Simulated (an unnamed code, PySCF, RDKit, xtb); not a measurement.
# CH4OS2W: ranking a sample of isomers

A sample of isomers of CH4OS2W is drawn. Aim: find which of them has the lowest free energy at 298.15 K, then its properties. The sample is small against all isomers, and the most stable one of this formula need not be in it. One structure proposed beforehand is put among the starts (marked given), to see whether the search confirms or beats it.

The funnel: GFN2-xTB relaxations, single points with a density functional, relaxations at PBE0-D4/def2-SVP, harmonic vibrations (at GFN2-xTB), and a last energy at a higher level. All values are calculated.

1 further run of the same task is left out (set aside as unsound or not needed).

## Step 1: Candidates

Isomers were drawn by moving bonds and hydrogen atoms under normal valences; this is a sample, not all of them. O–O, O–halogen and N–halogen bonds and N–N–N chains are not drawn. That gives 1 candidate.

```tsv
label	SMILES	spin
c961	[CH3][W]([OH])(=[S])=[S]	singlet
```

Candidates are built by distance geometry, with a force field where one applies, in up to four conformers (letters a to d). 6 more come from a given structure, shaken or with two atoms exchanged.

## Step 2: Search with GFN2-xTB

All 10 starts are relaxed the same way. One of them, c469 (given structure with two atoms exchanged), in full:

Input file start.xyz:

```xyz
9
c469
C      0.789410     0.196690    -0.284350
O      1.722930    -0.679350     1.007940
S      0.931900    -0.501040    -2.345760
S      0.925000     2.370260    -0.402860
W     -1.358400    -0.035420     0.051900
H     -1.682020     0.388440     1.018980
H     -1.675760    -1.093150     0.038030
H     -1.948040     0.478670    -0.728190
H      2.294970    -1.125090     1.644300
```

On the command line:

```
$ xtb start.xyz --gfn 2 --opt
```

Output (excerpt; [...] marks lines left out):

```text
* xtb version 6.7.1
[...]
          :  # basis functions                  42          :
[...]
          :  # electrons                        32          :
[...]
          :  Hamiltonian                  GFN2-xTB          :
[...]
          :  net charge                          0          :
          :  unpaired electrons                  0          :
[...]
   *** convergence criteria satisfied after 156 iterations ***
[...]
   *** GEOMETRY OPTIMIZATION CONVERGED AFTER 30 ITERATIONS ***
[...]
   *** convergence criteria satisfied after 3 iterations ***
[...]
         ::                     SUMMARY                     ::
         :::::::::::::::::::::::::::::::::::::::::::::::::::::
         :: total energy             -17.297657433493 Eh    ::
         :: gradient norm              0.000998252797 Eh/a0 ::
         :: HOMO-LUMO gap              1.584645189575 eV    ::
         ::.................................................::
         :: SCC energy               -17.338868362304 Eh    ::
         :: -> isotropic ES           -0.255924791681 Eh    ::
         :: -> anisotropic ES          0.002039221551 Eh    ::
         :: -> anisotropic XC          0.004676910303 Eh    ::
         :: -> dispersion             -0.011222775163 Eh    ::
         :: repulsion energy           0.041210928811 Eh    ::
         :: add. restraining           0.000000000000 Eh    ::
         :: total charge               0.000000000000 e     ::
         :::::::::::::::::::::::::::::::::::::::::::::::::::::
[...]
        16        2.0000           -0.3656201              -9.9490 (HOMO)
        17                         -0.3073854              -8.3644 (LUMO)
[...]
     #   Z          covCN         q      C6AA      α(0)
     1   6          3.594    -0.013    21.440     6.704
     2   8          2.384    -0.407    20.926     6.178
     3  16          2.012    -0.410   159.204    21.236
     4  16          2.015    -0.399   158.659    21.200
     5  74          6.021     1.535   342.080    40.792
     6   1          0.856    -0.244    14.924     6.053
     7   1          0.854    -0.246    15.100     6.088
     8   1          0.854    -0.170     8.847     4.660
     9   1          0.803     0.353     0.582     1.198
[...]
     #   Z sym  total        # sym  WBO       # sym  WBO       # sym  WBO
 ---------------------------------------------------------------------------
     1   6      3.193 --     4      1.001     3      0.992     2      0.793
                             5      0.393
     2   8      2.301 --     9      0.834     1      0.793     5      0.465
     3  16      2.298 --     5      1.031     1      0.992
     4  16      2.304 --     5      1.029     1      1.001
     5  74      5.375 --     3      1.031     4      1.029     8      0.845
                             6      0.793     7      0.793     2      0.465
                             1      0.393
     6   1      0.940 --     5      0.793
     7   1      0.940 --     5      0.793
     8   1      0.971 --     5      0.845
     9   1      0.875 --     2      0.834
 ---------------------------------------------------------------------------
[...]
molecular dipole:
                 x           y           z       tot (Debye)
 q only:       -1.029      -0.747       1.002
   full:       -1.159      -1.093       1.493       5.551
molecular quadrupole (traceless):
[...]
          | TOTAL ENERGY              -17.297657433493 Eh   |
          | GRADIENT NORM               0.000998252797 Eh/α |
          | HOMO-LUMO GAP               1.584645189575 eV   |
           -------------------------------------------------
[...]
```

## Step 3: Distinct minima at GFN2-xTB

10 of the 10 relaxations converged; 5 ended on a minimum already found. 5 distinct structures remain:

```tsv
label	start	SMILES after	spin	energy (kcal/mol)	note
c469	altered	[OH]1[C]23[S][WH3]12[S]3 ‡	singlet	0.0	
c033	altered	[CH3][W]([OH])(=[S])=[S]	singlet	23.2	
c541	altered	[CH3][W]([O])([S])[SH] ‡	singlet	36.4	
c388	altered	[CH3][S]1([OH])[S][W]1 ‡	singlet	134.2	
c468	altered	[H].[OH][W]([S])[C][SH2] ‡	triplet	208.4	loosely bound
```

‡ marks the bonded skeleton alone, with all bonds drawn single: no Lewis structure was assigned that passes a check against the bond lengths.

GFN2-xTB has no spin polarisation, so it can't rank spin states and is rough for open shells.

## Step 4: Screening with a density functional

A choice of the minima (the low ones first, few conformers of a pattern, up to a cap) and the lowest that fell apart get a single point at r2SCAN-D4/def2-SVP on the tight-binding geometry. The lowest singlets are also tried as triplets at the same geometry (label ending in t). The first, c033:

Input file input.yaml:

```yaml
crystal:
  periodic: [false, false, false]
  atoms:
    - {symbol: C, position_ang: [-1.302667, -0.043606, 0.144675]}
    - {symbol: O, position_ang: [1.761999, -0.874464, 0.999794]}
    - {symbol: S, position_ang: [0.921757, -0.460560, -2.322837]}
    - {symbol: S, position_ang: [1.074410, 2.285540, -0.211318]}
    - {symbol: W, position_ang: [0.847048, 0.116413, -0.220643]}
    - {symbol: H, position_ang: [-1.590490, 0.334815, 1.141885]}
    - {symbol: H, position_ang: [-1.663974, -1.084799, 0.075087]}
    - {symbol: H, position_ang: [-1.883789, 0.540210, -0.591680]}
    - {symbol: H, position_ang: [2.321561, -1.373088, 1.607715]}
basis:
  gaussian: {orbitals: def2-SVP}
hamiltonian: {xc: r2scan, dispersion: d4}
scf: {lower_state_search: off}
output: {orbitals: {seedname: orbitals}}
```

On the command line:

```
$ dft run input.yaml --threads 2 --pin off --max-ram 5220MiB --events-out events.jsonl --progress --plain --runs-dir runs
```

Output (excerpt; [...] marks lines left out):

```text
Warning: RAYON_NUM_THREADS=2 ignored (pool sized by the plan → 2); use --threads N
Functional definition: r2SCAN
  name "r2SCAN"
[...]
1250 factors; their error is unknown
[...]
mean field -26638.52613218 eV, -978.9477791160 hartree, gradient 4.8e-6 eV, S^2 0.000000; 0 other end points of the search recorded, 0 dependent functions left out
reference -26638.52615246 eV, -978.9477798614 hartree; 32, 32 occupied and 84, 84 virtual orbitals, 1250 factors
Total energy: -26638.59283739 eV, -978.9502304874 hartree
Checks for a lower state left out: stability, starts, cluster_reference, orbital_swaps, neighbouring_geometries, increment
```

Wall time 3.9 s (2 threads of Arm Neoverse V1, shared host); peak memory 0.15 GiB.

Relative energies in kcal/mol, each column from its lowest structure that stays in one piece:

```tsv
label	SMILES	spin	GFN2-xTB	r2SCAN-D4/def2-SVP
c033	[CH3][W]([OH])(=[S])=[S]	singlet	23.2	0.0
c541	[CH3][W]([O])([S])[SH] ‡	singlet	36.4	0.4
c033t	[CH3][W]([OH])(=[S])=[S]	triplet	–	55.0
c541t	[CH3][W]([O])([S])[SH] ‡	triplet	–	64.2
c469	[OH]1[C]23[S][WH3]12[S]3 ‡	singlet	0.0	198.0
c469t	[OH]1[C]23[S][WH3]12[S]3 ‡	triplet	–	204.0
c388	[CH3][S]1([OH])[S][W]1 ‡	singlet	134.2	242.9
```

‡ marks the bonded skeleton alone, with all bonds drawn single: no Lewis structure was assigned that passes a check against the bond lengths.

## Step 5: Relaxing the best candidates

3 candidates are relaxed at PBE0-D4/def2-SVP (chosen among the lowest in one piece, with other spins of them). The first, c033:

input.yaml: that of step 4 with these lines changed.

```diff
@@ -14,4 +14,5 @@
   gaussian: {orbitals: def2-SVP}
-hamiltonian: {xc: r2scan, dispersion: d4}
-scf: {lower_state_search: off}
-output: {orbitals: {seedname: orbitals}}
+total_charge: 0
+hamiltonian: {xc: {name: PBE0}, dispersion: d4}
+scf: {lower_state_search: "off"}
+relax: {f_tol: 0.006}
```

On the command line:

```
$ dft run input.yaml --threads 2 --pin off --max-ram 5220MiB --events-out events.jsonl --progress --plain --runs-dir runs
```

Output (excerpt; [...] marks lines left out):

```text
Warning: RAYON_NUM_THREADS=2 ignored (pool sized by the plan → 2); use --threads N
[...]
Functional definition: PBE0
  name "PBE0"
[...]
1214 factors; integrals over basis functions are off by at most 3.4e-4 eV
[...]
mean field -26628.80533234 eV, -978.5905463110 hartree, gradient 1.5e-6 eV, S^2 0.000000; 0 other end points of the search recorded, 0 dependent functions left out
[...]
reference -26628.80537884 eV, -978.5905480196 hartree; 32, 32 occupied and 84, 84 virtual orbitals, 1214 factors
relax step   1: F+E_penalty+E_count = -26629.05203348 eV  Δ(F+E_penalty+E_count) = +0.000e0 eV  max|allowed force component| = 2.517e0 eV/Å  Δτ_max = 0.0000 Å  (19 SCF iters, accepted)
[...]
relax step   5: F+E_penalty+E_count = -26629.34889113 eV  Δ(F+E_penalty+E_count) = -2.858e-2 eV  max|allowed force component| = 1.875e-1 eV/Å  Δτ_max = 0.1129 Å  (23 SCF iters, accepted)
[...]
Atom 0 at    -1.298926    -0.038101     0.138851 Å, force    -0.000826    -0.000558     0.000028 eV/Å
Atom 1 at     1.663469    -0.695705     1.191614 Å, force     0.000713    -0.000881     0.001756 eV/Å
Atom 2 at     1.096491    -0.584321    -2.129224 Å, force     0.000027    -0.000006    -0.001062 eV/Å
Atom 3 at     1.058254     2.304914    -0.146780 Å, force     0.000003     0.000858    -0.000327 eV/Å
Atom 4 at     0.757345     0.196572    -0.179496 Å, force    -0.000350     0.000025    -0.000612 eV/Å
Atom 5 at    -1.549782     0.367114     1.133908 Å, force    -0.000048    -0.000203    -0.000130 eV/Å
Atom 6 at    -1.551744    -1.111149     0.098881 Å, force     0.000088     0.000662     0.000009 eV/Å
Atom 7 at    -1.891494     0.495172    -0.620183 Å, force     0.000368     0.000050     0.000330 eV/Å
Atom 8 at     2.202242    -1.494036     1.135108 Å, force     0.000025     0.000052     0.000009 eV/Å
Dipole moment:    -0.121313    -0.562370     0.367198 e Å
Checks for a lower state left out: stability, starts, cluster_reference, orbital_swaps, neighbouring_geometries, increment
```

Wall time 69 s (2 threads of Arm Neoverse V1, shared host); peak memory 0.25 GiB.

Energy change by step (eV): 0.0000, -0.1726, -0.2504, -0.2683, -0.2969, -0.2744, -0.3094, -0.3154, -0.3166, -0.3178, -0.3238, -0.3388, -0.3408, -0.3409, -0.3431, -0.3431, -0.3432, -0.3432.

After the run. Bond lengths: C1–W5 2.094 Å, O2–W5 1.870 Å, S3–W5 2.127 Å, S4–W5 2.130 Å, C1–H6 1.103 Å, C1–H7 1.103 Å, C1–H8 1.101 Å, O2–H9 0.965 Å. Some angles: C1–W5–O2 108.1°, C1–W5–S3 104.8°, C1–W5–S4 104.3°, O2–W5–S3 114.8°, O2–W5–S4 113.1°, S3–W5–S4 110.8°, W5–C1–H6 108.6°, W5–C1–H7 109.2°, W5–C1–H8 111.7°, W5–O2–H9 128.5°.

## Step 6: The relaxed candidates

```tsv
label	spin	r2SCAN-D4/def2-SVP (kcal/mol)	PBE0-D4/def2-SVP, relaxed (kcal/mol)	time
c033	singlet	0.0	0.0	69 s
c541	singlet	0.4	5.4	39 s
c033t	triplet	55.0	48.4	5.4 min
```

c033: Bond lengths: C1–W5 2.094 Å, O2–W5 1.870 Å, S3–W5 2.127 Å, S4–W5 2.130 Å, C1–H6 1.103 Å, C1–H7 1.103 Å, C1–H8 1.101 Å, O2–H9 0.965 Å. Some angles: C1–W5–O2 108.1°, C1–W5–S3 104.8°, C1–W5–S4 104.3°, O2–W5–S3 114.8°, O2–W5–S4 113.1°, S3–W5–S4 110.8°, W5–C1–H6 108.6°, W5–C1–H7 109.2°, W5–C1–H8 111.7°, W5–O2–H9 128.5°.

c541: Bond lengths: C1–W5 2.096 Å, O2–W5 1.696 Å, S3–W5 2.133 Å, S4–W5 2.335 Å, C1–H6 1.104 Å, C1–H7 1.102 Å, C1–H8 1.102 Å, S4–H9 1.356 Å. Some angles: C1–W5–O2 104.5°, C1–W5–S3 105.8°, C1–W5–S4 110.9°, O2–W5–S3 111.6°, O2–W5–S4 112.9°, S3–W5–S4 110.8°, W5–C1–H6 108.6°, W5–C1–H7 110.1°, W5–C1–H8 111.2°, W5–S4–H9 93.8°.

c033t: Bond lengths: C1–W5 2.088 Å, O2–W5 1.879 Å, S3–W5 2.205 Å, S4–W5 2.205 Å, C1–H6 1.107 Å, C1–H7 1.107 Å, C1–H8 1.101 Å, O2–H9 0.966 Å. Some angles: C1–W5–O2 115.8°, C1–W5–S3 109.9°, C1–W5–S4 109.9°, O2–W5–S3 116.4°, O2–W5–S4 116.4°, S3–W5–S4 84.3°, W5–C1–H6 108.0°, W5–C1–H7 108.0°, W5–C1–H8 114.6°, W5–O2–H9 126.5°.

## Step 7: Harmonic analysis of the finalists

The lowest few in one piece go on as finalists. In this search the thermal terms come from GFN2-xTB at its own nearest minimum. The first, c033:

Input file start.xyz:

```xyz
9
c033
C     -1.298926    -0.038101     0.138851
O      1.663469    -0.695705     1.191614
S      1.096491    -0.584321    -2.129224
S      1.058254     2.304914    -0.146780
W      0.757345     0.196572    -0.179496
H     -1.549782     0.367114     1.133908
H     -1.551744    -1.111149     0.098881
H     -1.891494     0.495172    -0.620183
H      2.202242    -1.494036     1.135108
```

On the command line:

```
$ xtb start.xyz --gfn 2 --ohess tight
```

Output (excerpt; [...] marks lines left out):

```text
* xtb version 6.7.1
[...]
          :  # basis functions                  42          :
[...]
          :  # electrons                        32          :
[...]
          :  Hamiltonian                  GFN2-xTB          :
[...]
          :  net charge                          0          :
          :  unpaired electrons                  0          :
[...]
   *** convergence criteria satisfied after 26 iterations ***
[...]
   *** GEOMETRY OPTIMIZATION CONVERGED AFTER 24 ITERATIONS ***
[...]
   *** convergence criteria satisfied after 3 iterations ***
[...]
         ::                     SUMMARY                     ::
         :::::::::::::::::::::::::::::::::::::::::::::::::::::
         :: total energy             -17.260627024594 Eh    ::
         :: gradient norm              0.000395383071 Eh/a0 ::
         :: HOMO-LUMO gap              1.840918231088 eV    ::
         ::.................................................::
         :: SCC energy               -17.370626836862 Eh    ::
         :: -> isotropic ES            0.008303046429 Eh    ::
         :: -> anisotropic ES          0.000613570502 Eh    ::
         :: -> anisotropic XC          0.002645647553 Eh    ::
         :: -> dispersion             -0.007769369372 Eh    ::
         :: repulsion energy           0.109999812269 Eh    ::
         :: add. restraining           0.000000000000 Eh    ::
         :: total charge              -0.000000000000 e     ::
         :::::::::::::::::::::::::::::::::::::::::::::::::::::
[...]
        16        2.0000           -0.3772265             -10.2649 (HOMO)
        17                         -0.3095741              -8.4239 (LUMO)
[...]
molecular dipole:
                 x           y           z       tot (Debye)
 q only:       -0.481      -1.086       1.403
   full:       -0.094      -1.890       2.397       7.764
molecular quadrupole (traceless):
[...]
          | TOTAL ENERGY              -17.260627024594 Eh   |
          | TOTAL ENTHALPY            -17.202659257948 Eh   |
          | TOTAL FREE ENERGY         -17.247228319410 Eh   |
          | GRADIENT NORM               0.000395383969 Eh/α |
[...]
```

## Step 8: Thermal terms of the finalists

As xtb prints them, at 298.15 K, with its own treatment of low modes:

```tsv
label	SMILES	spin	lowest mode (cm⁻¹)	zero-point (kcal/mol)	G − E (kcal/mol)
c033	[CH3][W]([OH])(=[S])=[S]	singlet	111	30.4	8.4
c541	[CH3][W]([O])([S])[SH] ‡	singlet	73	28.4	6.1
c033t	[CH3][W]([OH])(=[S])=[S]	triplet	38	30.6	8.2
```

‡ marks the bonded skeleton alone, with all bonds drawn single: no Lewis structure was assigned that passes a check against the bond lengths.

## Step 9: Energies at the top level

Single points at CCSD(T)/def2-SVP + MP2/def2-TZVPP - MP2/def2-SVP on the refined geometries decide the order.

c033, CCSD(T)/def2-SVP:

Input file input.yaml:

```yaml
crystal:
  periodic: [false, false, false]
  atoms:
    - {symbol: C, position_ang: [-1.298926, -0.038101, 0.138851]}
    - {symbol: O, position_ang: [1.663469, -0.695705, 1.191614]}
    - {symbol: S, position_ang: [1.096491, -0.584321, -2.129224]}
    - {symbol: S, position_ang: [1.058254, 2.304914, -0.146780]}
    - {symbol: W, position_ang: [0.757345, 0.196572, -0.179496]}
    - {symbol: H, position_ang: [-1.549782, 0.367114, 1.133908]}
    - {symbol: H, position_ang: [-1.551744, -1.111149, 0.098881]}
    - {symbol: H, position_ang: [-1.891494, 0.495172, -0.620183]}
    - {symbol: H, position_ang: [2.202242, -1.494036, 1.135108]}
basis:
  gaussian:
    orbitals: def2-SVP
correlation:
  method: ccsd_t
  frozen_orbitals: {S: 5, C: 1, W: 0, H: 0, O: 1}
```

On the command line:

```
$ dft run input.yaml --threads 2 --pin off --max-ram 5220MiB --events-out events.jsonl --progress --plain --runs-dir runs
```

Output (excerpt; [...] marks lines left out):

```text
Warning: RAYON_NUM_THREADS=2 ignored (pool sized by the plan → 2); use --threads N
Functional definition: HF
  name "HF"
[...]
1117 factors; integrals over basis functions are off by at most 1.1e-3 eV
[...]
mean field -26565.28641034 eV, -976.2562689821 hartree, gradient 4.0e-6 eV, S^2 0.000000; 0 other end points of the search recorded, 0 dependent functions left out
12 core orbitals not correlated: weight in the atoms' cores, before any rotation towards them, 1.000 or more for the frozen orbitals, at most 0.000 for the correlated occupied ones
reference -26565.28641034 eV, -976.2562689821 hartree; 20, 20 occupied and 84, 84 virtual orbitals, 1117 factors
second order -26.92640542 eV of doubles, -0.00000000 eV of singles
cycle   1  -24.61613558 eV  change     2.3e0 eV  update   2.8e-1
[...]
cycle  14  -26.29676764 eV  change    1.6e-5 eV  update   4.7e-6
perturbative correction -1.39388845 eV, -0.0512244556 hartree
Total energy: -26592.97706642 eV, -977.2738818238 hartree
```

Run time: 30 s. Hardware: 2 threads of Arm Neoverse V1, shared host; peak memory 0.66 GiB.

## Step 10: c033 at MP2/def2-TZVPP

input.yaml: that of step 9 with these lines changed.

```diff
@@ -14,5 +14,5 @@
   gaussian:
-    orbitals: def2-SVP
+    orbitals: def2-TZVPP
 correlation:
-  method: ccsd_t
+  method: mp2
   frozen_orbitals: {S: 5, C: 1, W: 0, H: 0, O: 1}
```

On the command line:

```
$ dft run input.yaml --threads 2 --pin off --max-ram 5220MiB --events-out events.jsonl --progress --plain --runs-dir runs
```

Output:

```text
Warning: RAYON_NUM_THREADS=2 ignored (pool sized by the plan → 2); use --threads N
[... 2 set-up lines as earlier in the session ...]
  exchange = exact_x
  correlation = 0
1566 factors; integrals over basis functions are off by at most 1.0e-3 eV
mean field evaluation 1: about -26570.2976 eV, gradient 5.6e1 eV
mean field evaluation 2: about -26570.6592 eV, gradient 5.6e1 eV
mean field evaluation 4: about -26577.1178 eV, gradient 1.1e1 eV
mean field evaluation 8: about -26577.4479 eV, gradient 1.2e0 eV
mean field evaluation 16: about -26577.4540 eV, gradient 1.8e-6 eV
mean field -26577.45398023 eV, -976.7034189281 hartree, gradient 2.0e-6 eV, S^2 0.000000; 0 other end points of the search recorded, 0 dependent functions left out
12 core orbitals not correlated: weight in the atoms' cores, before any rotation towards them, 1.000 or more for the frozen orbitals, at most 0.000 for the correlated occupied ones
reference -26577.45398023 eV, -976.7034189281 hartree; 20, 20 occupied and 226, 226 virtual orbitals, 1566 factors
second order -35.12777590 eV of doubles, -0.00000000 eV of singles
Total energy: -26612.58175613 eV, -977.9943408820 hartree
```

It took 11 s on 2 threads of Arm Neoverse V1, shared host; peak memory 0.68 GiB.

## Step 11: c541 at CCSD(T)/def2-SVP

Input file input.yaml:

```yaml
crystal:
  periodic: [false, false, false]
  atoms:
    - {symbol: C, position_ang: [-1.373488, -0.004225, 0.017296]}
    - {symbol: O, position_ang: [1.008666, 1.818967, -0.212772]}
    - {symbol: S, position_ang: [0.850023, -0.388899, -2.490491]}
    - {symbol: S, position_ang: [1.948686, -1.220177, 0.921805]}
    - {symbol: W, position_ang: [0.664295, 0.173985, -0.441723]}
    - {symbol: H, position_ang: [-1.524309, 0.289625, 1.070888]}
    - {symbol: H, position_ang: [-1.704457, -1.045835, -0.126420]}
    - {symbol: H, position_ang: [-1.984627, 0.654008, -0.620346]}
    - {symbol: H, position_ang: [2.115201, -0.277440, 1.881752]}
basis:
  gaussian:
    orbitals: def2-SVP
correlation:
  method: ccsd_t
  frozen_orbitals: {S: 5, C: 1, W: 0, H: 0, O: 1}
```

On the command line:

```
$ dft run input.yaml --threads 2 --pin off --max-ram 5220MiB --events-out events.jsonl --progress --plain --runs-dir runs
```

Output (excerpt; [...] marks lines left out):

```text
Warning: RAYON_NUM_THREADS=2 ignored (pool sized by the plan → 2); use --threads N
[... 2 set-up lines as earlier in the session ...]
[...]
1117 factors; integrals over basis functions are off by at most 1.1e-3 eV
[...]
mean field -26564.83833926 eV, -976.2398026736 hartree, gradient 2.8e-6 eV, S^2 0.000000; 1 other end points of the search recorded, 0 dependent functions left out
12 core orbitals not correlated: weight in the atoms' cores, before any rotation towards them, 1.000 or more for the frozen orbitals, at most 0.000 for the correlated occupied ones
reference -26564.83833926 eV, -976.2398026736 hartree; 20, 20 occupied and 84, 84 virtual orbitals, 1117 factors
second order -27.27864090 eV of doubles, -0.00000000 eV of singles
cycle   1  -24.65852769 eV  change     2.6e0 eV  update   2.9e-1
[...]
cycle  14  -26.54536351 eV  change    2.7e-5 eV  update   8.5e-6
perturbative correction -1.43344944 eV, -0.0526782951 hartree
Total energy: -26592.81715220 eV, -977.2680050846 hartree
```

Wall time 30 s (2 threads of Arm Neoverse V1, shared host); peak memory 0.66 GiB.

(Continued in part 2 of 2.)
